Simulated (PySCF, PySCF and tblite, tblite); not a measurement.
# C₅H₁₃BO₂Si: conformers and averaged spectra, part 2 of 4

PySCF and tblite. Atoms count from 0. The steps go on from the part before.

## (4) GFN2-xTB relaxation, conformer 5

What the job is given:

```
{"job": {"xc": "GFN2-xTB", "basis": "xTB", "kind": "relax"}, "charge": 0, "multiplicity": 1}
O      1.769800    -0.780600    -1.821700
B      1.781200    -0.537000    -0.388400
O      2.735000    -1.294600     0.455400
C      0.846500     0.589700     0.289800
C     -0.082500     1.312600    -0.699000
C     -1.192000     0.440700    -1.324300
Si    -2.220000    -0.351200     0.006500
C     -0.960900    -1.019800     1.219700
C      0.087200     0.044600     1.536800
H      2.428200    -0.150900    -2.185100
H      3.548900    -0.746300     0.449800
H      1.553100     1.344800     0.682300
H      0.526700     1.743100    -1.519700
H     -0.552700     2.176000    -0.191900
H     -1.849000     1.076600    -1.956700
H     -0.752500    -0.354600    -1.943500
H     -3.055200    -1.427900    -0.536700
H     -3.042200     0.664100     0.673500
H     -0.482000    -1.917200     0.780900
H     -1.484800    -1.326900     2.152600
H     -0.420200     0.906300     2.052800
H      0.806800    -0.372200     2.266200
```

Standard output:

```text
step      E/eV     max force
  0    -774.41451    2.673
  1    -774.66691    1.714
  2    -774.78098    1.077
  3    -774.81071    0.760
  4    -774.86130    0.391
  5    -774.87870    0.485
  6    -774.93352    0.633
  7    -774.97111    0.631
  8    -775.03327    0.983
  9    -775.09197    0.708
 10    -775.16723    1.168
 11    -775.22745    1.532
 12    -775.29907    1.470
 13    -775.39535    0.702
 14    -775.49001    0.744
 15    -775.58628    0.770
 16    -775.64525    0.578
 17    -775.68487    0.684
 18    -775.71096    0.774
 19    -775.74285    0.343
 20    -775.76527    0.391
 21    -775.78250    0.369
 22    -775.79701    0.241
 23    -775.80706    0.177
 24    -775.81165    0.153
 25    -775.81443    0.174
 26    -775.81763    0.163
 27    -775.82069    0.110
 28    -775.82275    0.093
 29    -775.82408    0.094
 30    -775.82549    0.113
 31    -775.82745    0.105
 32    -775.82984    0.097
 33    -775.83241    0.109
 34    -775.83501    0.117
 35    -775.83775    0.123
 36    -775.84073    0.123
 37    -775.84375    0.114
 38    -775.84656    0.098
 39    -775.84920    0.094
 40    -775.85187    0.105
 41    -775.85460    0.121
 42    -775.85704    0.093
 43    -775.85884    0.094
 44    -775.86026    0.097
 45    -775.86171    0.101
 46    -775.86332    0.103
 47    -775.86484    0.103
 48    -775.86589    0.052
 49    -775.86641    0.056
 50    -775.86688    0.049
 51    -775.86752    0.044
 52    -775.86832    0.054
 53    -775.86907    0.055
 54    -775.86973    0.058
 55    -775.87041    0.060
 56    -775.87124    0.063
 57    -775.87220    0.065
 58    -775.87322    0.084
 59    -775.87423    0.085
 60    -775.87520    0.105
 61    -775.87611    0.082
 62    -775.87695    0.078
 63    -775.87772    0.069
 64    -775.87846    0.052
 65    -775.87905    0.050
 66    -775.87939    0.038
 67    -775.87939    0.038
 68    -775.87949    0.036
 69    -775.87987    0.033
 70    -775.88003    0.031
 71    -775.88025    0.030
 72    -775.88044    0.029
 73    -775.88063    0.035
 74    -775.88078    0.032
 75    -775.88094    0.025
 76    -775.88111    0.025
 77    -775.88128    0.030
 78    -775.88143    0.029
 79    -775.88155    0.024
 80    -775.88165    0.020
 81    -775.88174    0.023
 82    -775.88183    0.026
 83    -775.88192    0.021
 84    -775.88201    0.022
 85    -775.88210    0.022
 86    -775.88219    0.023
 87    -775.88228    0.020
 88    -775.88237    0.019
 89    -775.88245    0.017
 90    -775.88252    0.018
 91    -775.88260    0.021
 92    -775.88268    0.023
 93    -775.88277    0.022
 94    -775.88286    0.027
 95    -775.88296    0.029
 96    -775.88308    0.026
 97    -775.88320    0.027
 98    -775.88329    0.021
 99    -775.88335    0.014
100    -775.88340    0.021
101    -775.88347    0.023
102    -775.88354    0.018
103    -775.88360    0.015
104    -775.88363    0.012
105    -775.88366    0.011
106    -775.88369    0.011
107    -775.88372    0.012
108    -775.88375    0.015
109    -775.88379    0.016
110    -775.88384    0.018
111    -775.88392    0.019
112    -775.88401    0.023
113    -775.88408    0.018
114    -775.88415    0.015
115    -775.88422    0.018
116    -775.88430    0.018
117    -775.88437    0.018
118    -775.88442    0.014
119    -775.88446    0.013
120    -775.88450    0.015
121    -775.88455    0.013
122    -775.88459    0.013
123    -775.88461    0.011
124    -775.88465    0.015
125    -775.88469    0.017
126    -775.88475    0.016
127    -775.88479    0.014
128    -775.88484    0.017
129    -775.88487    0.016
130    -775.88491    0.012
131    -775.88493    0.011
132    -775.88495    0.009
133    -775.88497    0.011
134    -775.88499    0.015
135    -775.88503    0.014
136    -775.88506    0.011
137    -775.88509    0.010
138    -775.88512    0.013
139    -775.88515    0.014
140    -775.88518    0.010
141    -775.88520    0.009
142    -775.88522    0.009
143    -775.88524    0.011
144    -775.88527    0.015
145    -775.88530    0.015
146    -775.88533    0.022
147    -775.88537    0.012
148    -775.88541    0.012
149    -775.88545    0.012
150    -775.88550    0.014
151    -775.88554    0.020
152    -775.88559    0.014
153    -775.88565    0.017
154    -775.88569    0.017
155    -775.88572    0.011
156    -775.88574    0.009
157    -775.88577    0.013
158    -775.88580    0.018
159    -775.88584    0.017
160    -775.88587    0.012
161    -775.88589    0.011
162    -775.88592    0.011
163    -775.88595    0.014
164    -775.88599    0.018
165    -775.88604    0.019
166    -775.88611    0.019
167    -775.88619    0.021
168    -775.88626    0.024
169    -775.88628    0.046
170    -775.88636    0.015
171    -775.88639    0.011
172    -775.88643    0.014
173    -775.88645    0.015
174    -775.88649    0.010
175    -775.88651    0.010
176    -775.88653    0.012
177    -775.88654    0.017
178    -775.88656    0.017
179    -775.88659    0.013
180    -775.88661    0.009
181    -775.88662    0.009
182    -775.88664    0.012
183    -775.88665    0.009
184    -775.88666    0.005
185    -775.88667    0.005
186    -775.88668    0.006
187    -775.88668    0.004
```

Gain 1.472 eV; displacement 0.44 Å root mean square.

GFN2-xTB relaxation, conformer 6:

What the job is given:

```
{"job": {"xc": "GFN2-xTB", "basis": "xTB", "kind": "relax"}, "charge": 0, "multiplicity": 1}
O      3.264200    -0.000100     0.770300
B      1.790200    -0.017500     0.792300
O      1.120100    -0.073000     2.095600
C      0.973300     0.083500    -0.590700
C      0.109900    -1.177600    -0.877900
C     -1.122400    -1.362500     0.014300
Si    -2.191700     0.163900    -0.007200
C     -0.991300     1.579800     0.211800
C      0.204000     1.405600    -0.736900
H      3.516200    -0.951100     0.718200
H      1.064100    -1.033900     2.317500
H      1.755600     0.091200    -1.368100
H      0.740700    -2.084600    -0.798700
H     -0.229700    -1.121300    -1.944400
H     -1.720000    -2.214700    -0.343300
H     -0.812800    -1.574500     1.070900
H     -3.174100     0.133100     1.092400
H     -2.857900     0.267500    -1.310200
H     -0.658900     1.618800     1.268200
H     -1.520200     2.525900    -0.016500
H     -0.165400     1.498300    -1.782900
H      0.895600     2.262700    -0.575600
```

Standard output:

```text
step      E/eV     max force
  0    -774.35325    2.767
  1    -774.64073    1.736
  2    -774.75357    0.994
  3    -774.78266    0.750
  4    -774.83904    0.518
  5    -774.86498    0.636
  6    -774.95364    1.074
  7    -775.02002    0.982
  8    -775.14351    0.919
  9    -775.20568    0.694
 10    -775.10672    3.254
 11    -775.31276    0.701
 12    -775.35866    0.720
 13    -775.35983    2.653
 14    -775.51797    0.675
 15    -775.56077    0.602
 16    -775.60683    1.152
 17    -775.64218    0.459
 18    -775.67276    0.412
 19    -775.71262    0.388
 20    -775.73617    0.434
 21    -775.75506    0.451
 22    -775.77497    0.315
 23    -775.78727    0.238
 24    -775.79574    0.199
 25    -775.80153    0.164
 26    -775.80566    0.139
 27    -775.80864    0.135
 28    -775.81110    0.123
 29    -775.81329    0.129
 30    -775.81549    0.142
 31    -775.81808    0.148
 32    -775.82198    0.203
 33    -775.82708    0.211
 34    -775.83223    0.141
 35    -775.83623    0.129
 36    -775.83931    0.137
 37    -775.84224    0.143
 38    -775.84536    0.160
 39    -775.84807    0.120
 40    -775.85003    0.099
 41    -775.85142    0.079
 42    -775.85250    0.072
 43    -775.85338    0.058
 44    -775.85412    0.057
 45    -775.85485    0.063
 46    -775.85560    0.069
 47    -775.85630    0.063
 48    -775.85691    0.054
 49    -775.85748    0.061
 50    -775.85809    0.058
 51    -775.85866    0.050
 52    -775.85905    0.036
 53    -775.85905    0.036
 54    -775.85921    0.032
 55    -775.85962    0.033
 56    -775.85973    0.029
 57    -775.85990    0.021
 58    -775.86000    0.023
 59    -775.86014    0.025
 60    -775.86026    0.030
 61    -775.86038    0.023
 62    -775.86049    0.026
 63    -775.86062    0.027
 64    -775.86075    0.027
 65    -775.86089    0.027
 66    -775.86102    0.025
 67    -775.86117    0.030
 68    -775.86133    0.031
 69    -775.86149    0.032
 70    -775.86163    0.029
 71    -775.86177    0.027
 72    -775.86192    0.033
 73    -775.86207    0.027
 74    -775.86221    0.027
 75    -775.86232    0.022
 76    -775.86244    0.027
 77    -775.86256    0.029
 78    -775.86267    0.027
 79    -775.86277    0.024
 80    -775.86285    0.024
 81    -775.86295    0.029
 82    -775.86304    0.026
 83    -775.86312    0.022
 84    -775.86320    0.020
 85    -775.86327    0.025
 86    -775.86336    0.025
 87    -775.86344    0.020
 88    -775.86353    0.025
 89    -775.86361    0.022
 90    -775.86368    0.018
 91    -775.86376    0.018
 92    -775.86382    0.016
 93    -775.86387    0.015
 94    -775.86391    0.012
 95    -775.86395    0.014
 96    -775.86400    0.020
 97    -775.86405    0.021
 98    -775.86411    0.017
 99    -775.86415    0.015
100    -775.86418    0.016
101    -775.86422    0.017
102    -775.86427    0.016
103    -775.86431    0.016
104    -775.86435    0.013
105    -775.86438    0.015
106    -775.86442    0.016
107    -775.86445    0.014
108    -775.86447    0.010
109    -775.86449    0.007
110    -775.86450    0.008
111    -775.86451    0.008
112    -775.86452    0.009
113    -775.86453    0.008
114    -775.86454    0.005
115    -775.86454    0.005
116    -775.86455    0.005
117    -775.86455    0.004
118    -775.86455    0.003
```

The energy fell by 1.511 eV, and the atoms moved 0.34 Å (root mean square).

## (5) Shieldings, conformer 1: B97-2/6-31G*

What the job is given:

```
{"job": {"xc": "B97-2", "basis": "6-31G*", "kind": "nmr", "pop": true}, "charge": 0, "multiplicity": 1}
O     -2.982493     1.199433    -0.575208
B     -2.307145     0.165589    -0.032804
O     -3.023145    -0.759282     0.663070
C     -0.707366     0.116280    -0.225324
C     -0.060684     1.193777     0.663679
C      1.401535     1.466391     0.312305
Si     2.429990    -0.124329     0.418794
C      1.325576    -1.422214    -0.419550
C     -0.122451    -1.276975     0.047550
H     -3.925906     1.180538    -0.406972
H     -2.525153    -1.481257     1.042692
H     -0.479856     0.380025    -1.264009
H     -0.134478     0.883546     1.709771
H     -0.636562     2.116495     0.555771
H      1.447778     1.875081    -0.698769
H      1.791110     2.238992     0.976626
H      2.660044    -0.494806     1.823947
H      3.717741     0.008730    -0.272506
H      1.672068    -2.435756    -0.211184
H      1.358561    -1.300429    -1.503784
H     -0.737590    -2.026045    -0.464203
H     -0.171987    -1.484401     1.121614
```

Standard output:

```text
coarse grid: 18376 points
cycle   1  E = -663.0138355785  dE =  1.031e+00  |g| = 9.553e-01  |ddm| = 4.106e+00
cycle   2  E = -662.8852751390  dE =  1.286e-01  |g| = 1.257e+00  |ddm| = 1.748e+00
cycle   3  E = -663.2019520614  dE = -3.167e-01  |g| = 7.903e-02  |ddm| = 1.021e+00
cycle   4  E = -663.2031804729  dE = -1.228e-03  |g| = 3.149e-02  |ddm| = 1.022e-01
cycle   5  E = -663.2034103644  dE = -2.299e-04  |g| = 9.155e-03  |ddm| = 3.963e-02
cycle   6  E = -663.2034304464  dE = -2.008e-05  |g| = 1.956e-03  |ddm| = 1.101e-02
cycle   7  E = -663.2034312889  dE = -8.425e-07  |g| = 5.331e-04  |ddm| = 2.104e-03
final grid: 171432 points
cycle   8  E = -663.1203378919  dE = -7.163e-05  |g| = 5.626e-03  |ddm| = 3.668e-02
cycle   9  E = -663.1203328071  dE =  5.085e-06  |g| = 7.551e-03  |ddm| = 1.219e-02
cycle  10  E = -663.1203456774  dE = -1.287e-05  |g| = 6.084e-04  |ddm| = 6.795e-03
cycle  11  E = -663.1203457546  dE = -7.716e-08  |g| = 1.795e-04  |ddm| = 7.461e-04
cycle  12  E = -663.1203457604  dE = -5.744e-09  |g| = 8.248e-05  |ddm| = 2.094e-04
cycle  13  E = -663.1203457617  dE = -1.393e-09  |g| = 1.781e-05  |ddm| = 7.729e-05
cycle  14  E = -663.1203457618  dE = -6.526e-11  |g| = 4.230e-06  |ddm| = 1.987e-05
converged SCF energy = -663.1203457618

GIAO shielding tensors (ppm)
atom      isotropic    diamagn.    paramagn.     s11        s22        s33       span
  0 O      239.593     383.660    -144.067    152.835    274.200    291.745    138.910
  1 B       87.608     199.477    -111.869     70.883     88.195    103.745     32.863
  2 O      233.047     393.231    -160.185    130.747    266.034    302.358    171.611
  3 C      166.973     247.951     -80.978    159.740    166.967    174.211     14.471
  4 C      165.716     245.422     -79.706    157.636    163.255    176.256     18.620
  5 C      183.683     245.987     -62.303    166.712    188.597    195.740     29.028
  6 Si     444.035     881.959    -437.924    427.991    438.709    465.404     37.413
  7 C      184.234     245.874     -61.640    167.798    189.377    195.526     27.728
  8 C      166.054     247.093     -81.039    159.879    163.344    174.938     15.058
  9 H       28.994      25.973       3.022     23.388     24.638     38.957     15.569
 10 H       28.685      31.613      -2.928     21.690     28.803     35.561     13.871
 11 H       31.475      33.745      -2.270     28.775     30.767     34.883      6.108
 12 H       31.099      32.694      -1.595     27.361     30.826     35.109      7.748
 13 H       30.060      31.540      -1.480     23.655     30.792     35.734     12.079
 14 H       31.674      30.653       1.021     27.877     29.797     37.348      9.471
 15 H       31.554      29.265       2.289     26.601     28.944     39.118     12.516
 16 H       28.218      30.454      -2.235     25.318     25.826     33.510      8.192
 17 H       28.239      29.375      -1.137     25.104     25.562     34.050      8.946
 18 H       31.590      29.501       2.089     26.568     29.096     39.106     12.537
 19 H       31.728      30.779       0.948     28.008     29.696     37.479      9.471
 20 H       30.404      32.574      -2.170     24.214     31.120     35.877     11.662
 21 H       31.197      33.823      -2.627     27.421     31.071     35.099      7.678
```

Wall time 28 s (1 thread of Arm Neoverse V1, shared host).

This run: HOMO -7.29 eV, LUMO 1.51 eV; dipole 1.24 D.

## (6) Single-point energy, conformer 1: B3LYP/def2-SVP

The job, as its differences from that of step 5:

```diff
@@ -1,2 +1,2 @@
-{"job": {"xc": "B97-2", "basis": "6-31G*", "kind": "nmr", "pop": true}, "charge": 0, "multiplicity": 1}
+{"job": {"xc": "B3LYP", "basis": "def2-SVP", "kind": "sp"}, "charge": 0, "multiplicity": 1}
 O     -2.982493     1.199433    -0.575208
```

Standard output:

```text
coarse grid: 18376 points
cycle   1  E = -662.6091766129  dE =  9.837e-01  |g| = 1.001e+00  |ddm| = 4.746e+00
cycle   2  E = -662.4082400943  dE =  2.009e-01  |g| = 1.428e+00  |ddm| = 2.213e+00
cycle   3  E = -662.8145742611  dE = -4.063e-01  |g| = 8.765e-02  |ddm| = 1.358e+00
cycle   4  E = -662.8159825112  dE = -1.408e-03  |g| = 3.946e-02  |ddm| = 1.325e-01
cycle   5  E = -662.8163392288  dE = -3.567e-04  |g| = 1.143e-02  |ddm| = 5.242e-02
cycle   6  E = -662.8163702899  dE = -3.106e-05  |g| = 2.630e-03  |ddm| = 1.565e-02
cycle   7  E = -662.8163717621  dE = -1.472e-06  |g| = 7.930e-04  |ddm| = 3.221e-03
final grid: 171432 points
cycle   8  E = -662.9335981922  dE = -7.692e-05  |g| = 6.779e-03  |ddm| = 4.993e-02
cycle   9  E = -662.9335875306  dE =  1.066e-05  |g| = 9.353e-03  |ddm| = 1.740e-02
cycle  10  E = -662.9336105055  dE = -2.297e-05  |g| = 6.691e-04  |ddm| = 1.028e-02
cycle  11  E = -662.9336105850  dE = -7.953e-08  |g| = 3.131e-04  |ddm| = 9.575e-04
cycle  12  E = -662.9336106020  dE = -1.699e-08  |g| = 8.202e-05  |ddm| = 3.112e-04
cycle  13  E = -662.9336106033  dE = -1.340e-09  |g| = 2.447e-05  |ddm| = 1.011e-04
cycle  14  E = -662.9336106035  dE = -1.210e-10  |g| = 4.716e-06  |ddm| = 2.474e-05
converged SCF energy = -662.9336106035
```

Wall time 17 s (1 thread of Arm Neoverse V1, shared host).

Key values: HOMO -7.45 eV, LUMO 1.00 eV; dipole 1.23 D.

## (7) Shieldings, conformer 2: B97-2/6-31G*

What the job is given:

```
{"job": {"xc": "B97-2", "basis": "6-31G*", "kind": "nmr", "pop": false}, "charge": 0, "multiplicity": 1}
O     -2.641900    -0.378849     0.710459
B     -1.742258     0.582326     0.357730
O     -1.811974     1.758365     1.015190
C     -0.678917     0.408971    -0.841464
C      0.541323     1.331298    -0.701583
C      1.343577     1.081737     0.574776
Si     1.916138    -0.722097     0.666669
C      0.383283    -1.707700     0.129936
C     -0.262329    -1.050430    -1.089272
H     -2.585473    -1.206137     0.235451
H     -2.502704     1.790833     1.678672
H     -1.202529     0.736907    -1.752022
H      0.186598     2.364409    -0.704209
H      1.192583     1.197876    -1.570707
H      2.187832     1.771814     0.607172
H      0.710771     1.320726     1.429917
H      2.343728    -1.104189     2.018320
H      3.014158    -0.967894    -0.282390
H     -0.336858    -1.738925     0.949129
H      0.632582    -2.743120    -0.107475
H      0.444012    -1.079701    -1.924079
H     -1.142054    -1.626833    -1.401068
```

Standard output:

```text
coarse grid: 18376 points
cycle   1  E = -663.0136300531  dE =  1.044e+00  |g| = 9.547e-01  |ddm| = 4.098e+00
cycle   2  E = -662.8787171019  dE =  1.349e-01  |g| = 1.265e+00  |ddm| = 1.791e+00
cycle   3  E = -663.2018795211  dE = -3.232e-01  |g| = 7.215e-02  |ddm| = 1.069e+00
cycle   4  E = -663.2027995354  dE = -9.200e-04  |g| = 3.477e-02  |ddm| = 9.309e-02
cycle   5  E = -663.2030724069  dE = -2.729e-04  |g| = 9.149e-03  |ddm| = 3.999e-02
cycle   6  E = -663.2030918586  dE = -1.945e-05  |g| = 1.888e-03  |ddm| = 1.079e-02
cycle   7  E = -663.2030925887  dE = -7.301e-07  |g| = 6.347e-04  |ddm| = 2.104e-03
final grid: 171432 points
cycle   8  E = -663.1195710707  dE = -7.285e-05  |g| = 5.344e-03  |ddm| = 3.802e-02
cycle   9  E = -663.1195663245  dE =  4.746e-06  |g| = 7.251e-03  |ddm| = 1.154e-02
cycle  10  E = -663.1195780525  dE = -1.173e-05  |g| = 5.555e-04  |ddm| = 6.456e-03
cycle  11  E = -663.1195781190  dE = -6.657e-08  |g| = 1.656e-04  |ddm| = 7.268e-04
cycle  12  E = -663.1195781238  dE = -4.799e-09  |g| = 7.885e-05  |ddm| = 1.937e-04
cycle  13  E = -663.1195781251  dE = -1.278e-09  |g| = 1.586e-05  |ddm| = 7.438e-05
cycle  14  E = -663.1195781252  dE = -5.139e-11  |g| = 4.899e-06  |ddm| = 1.805e-05
converged SCF energy = -663.1195781252

GIAO shielding tensors (ppm)
atom      isotropic    diamagn.    paramagn.     s11        s22        s33       span
  0 O      227.926     393.407    -165.482    120.907    263.258    299.613    178.706
  1 B       87.838     198.034    -110.195     71.877     87.291    104.347     32.470
  2 O      234.351     386.719    -152.368    143.132    264.933    294.987    151.855
  3 C      168.922     244.069     -75.147    165.395    169.195    172.176      6.781
  4 C      166.627     244.033     -77.406    157.672    166.326    175.883     18.211
  5 C      186.768     247.416     -60.647    172.328    191.584    196.392     24.064
  6 Si     443.843     882.444    -438.601    428.174    437.832    465.523     37.349
  7 C      185.956     247.854     -61.897    171.226    191.776    194.867     23.640
  8 C      165.734     245.105     -79.371    157.571    165.732    173.900     16.330
  9 H       28.456      31.387      -2.932     21.963     28.193     35.212     13.249
 10 H       28.743      27.340       1.404     23.399     24.220     38.611     15.211
 11 H       31.028      30.565       0.463     26.905     29.135     37.044     10.139
 12 H       29.903      30.721      -0.818     25.999     27.861     35.851      9.852
 13 H       30.866      31.424      -0.559     27.210     29.274     36.114      8.904
 14 H       31.736      29.662       2.074     26.831     28.775     39.601     12.770
 15 H       31.206      31.312      -0.106     26.478     31.043     36.097      9.618
 16 H       28.291      29.993      -1.702     25.215     25.543     34.115      8.899
 17 H       28.212      30.568      -2.355     25.059     25.839     33.739      8.680
 18 H       31.784      32.464      -0.680     27.319     31.707     36.324      9.005
 19 H       31.715      30.224       1.491     26.905     28.816     39.426     12.521
 20 H       30.634      31.681      -1.047     27.384     28.836     35.683      8.299
 21 H       30.489      32.085      -1.596     26.570     28.510     36.389      9.819
```

It took 26 s on 1 thread of Arm Neoverse V1, shared host.

This run: HOMO -7.23 eV, LUMO 1.56 eV; dipole 1.52 D.

(Continued in part 3 of 4.)
